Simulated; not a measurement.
**TaB2Mo2: one candidate structure**

Where does TaB2Mo2 go from the start given, Y2AlSi2 type (Immm, No. 71)?

Method: DFT PBE, scalar-relativistic, plane waves, PAW.

## 1. The starting structure

The structure is orthorhombic, space group Immm (No. 71). Conventional cell: a = 3.423 Å, b = 4.858 Å, c = 7.322 Å, α = 90.00°, β = 90.00°, γ = 90.00°. Ta (site symmetry mmm) is surrounded by 4 Mo at 2.22 Å and 8 B at 2.72 to 2.88 Å. B (site symmetry mm2) has 6 Mo at 2.52 to 2.54 Å and 4 Ta at 2.72 to 2.88 Å as nearest neighbours. Mo (site symmetry m2m) is surrounded by 1 Mo at 2.04 Å and 2 Ta at 2.22 Å and 6 B at 2.52 to 2.54 Å.

Structure file:

```cif
data_structure
_symmetry_space_group_name_H-M 'Immm'
_symmetry_Int_Tables_number 71
_cell_length_a 3.4232
_cell_length_b 4.8584
_cell_length_c 7.3222
_cell_angle_alpha 90.000
_cell_angle_beta 90.000
_cell_angle_gamma 90.000
_cell_volume 121.78
loop_
_atom_site_label
_atom_site_type_symbol
_atom_site_symmetry_multiplicity
_atom_site_Wyckoff_symbol
_atom_site_fract_x
_atom_site_fract_y
_atom_site_fract_z
_atom_site_occupancy
Ta1 Ta 2 a 0.00000 0.00000 0.00000 1
B1 B 4 j 0.00000 0.50000 0.78855 1
Mo1 Mo 4 h 0.50000 0.71020 0.00000 1
```

## 2. Probe: one point at the start

Input file input.yaml:

```yaml
crystal:
  lattice:
    - [-1.7115827, 2.4291795949, 3.6610965259]
    - [1.7115827, -2.4291795949, 3.6610965259]
    - [1.7115827, 2.4291795949, -3.6610965259]
  atoms:
    - { symbol: Ta, position: [0.0, 0.0, 0.0] }
    - { symbol: B, position: [0.28855, 0.78855, 0.5] }
    - { symbol: B, position: [0.71145, 0.21145, 0.5] }
    - { symbol: Mo, position: [0.7102, 0.5, 0.2102] }
    - { symbol: Mo, position: [0.2898, 0.5, 0.7898] }
basis:
  ecutwfc: 420
kpoints:
  mp_grid: { grid: [6, 6, 6] }
hamiltonian:
  xc: pbe
scf:
  occupations: { method: gaussian, width: 0.1 }
  lower_state_search: "off"
output:
  forces: true
  stress: true
  eigenvalues: true
```

Command:

```bash
dft run input.yaml --threads 1 --pin off --max-ram 2560MiB --backend cpu --events-out ev --progress --plain --runs-dir out
```

Standard output, shortened:

```text
Warning: RAYON_NUM_THREADS=1 ignored (pool sized by the plan → 1); use --threads N
[...]
Pseudopotentials: kind: paw
Pseudopotential: Ta, paw, valence charge 13, recommended cutoff 420 eV (normal), Ta.paw
Pseudopotential: B, paw, valence charge 3, recommended cutoff 420 eV (normal), B.paw
Pseudopotential: Mo, paw, valence charge 14, recommended cutoff 420 eV (normal), Mo.paw
Functional definition: PBE
[...]
Crystal: 5 atoms, lattice volume = 60.888 Å³
Basis set: ecut = 420 eV, 1169 PW (Γ), exchange–correlation on 64×64×64 points (8 copies of the dense FFT grid, shifted against one another)
Bands: 29, of which v1, the nominal top of the filled ones, is band 24 counted from 1 (23 counted from 0)
Symmetry: 8 space group operations
[...]
SCF converged after 6 iterations
Free energy (F): -20144.938674 eV
[...]
E sigma→0 (E₀):  -20144.931330 eV
Entropy (-TS):   -0.014688 eV (-2.938 meV/atom)
Fermi energy:    18.974853 eV
[...]
--- Forces (eV/Å), atoms counted from 1 ---
  atom   1  Ta     0.00000000     0.00000000     0.00000000
  atom   2  B      0.00000000     0.00000000    -0.10703149
  atom   3  B     -0.00000000     0.00000000     0.10703149
  atom   4  Mo     0.00000000     0.47436674     0.00000000
  atom   5  Mo    -0.00000000    -0.47436674    -0.00000000
[...]
--- Stress (GPa, compression-positive) ---
       96.424105      -0.000000      -0.000000
       -0.000000     119.022607       0.000000
       -0.000000       0.000000     -24.273674
  P = ⅓ Tr σ = 63.7243 GPa (637.243 kbar)
--- Band table (eV; the first three rows and the last of 46) ---
[...]
```

Run time: 1.7 s. Hardware: 1 thread of AMD EPYC 9R45 (Zen 5), shared host; peak memory 0.42 GiB.

The probe gives pressure 63.7 GPa, largest force 0.47 eV/Å, gap on this mesh none (metal). Stress or forces are large, so a loose relaxation on a coarse mesh comes first.

[end of part 1 of 3]
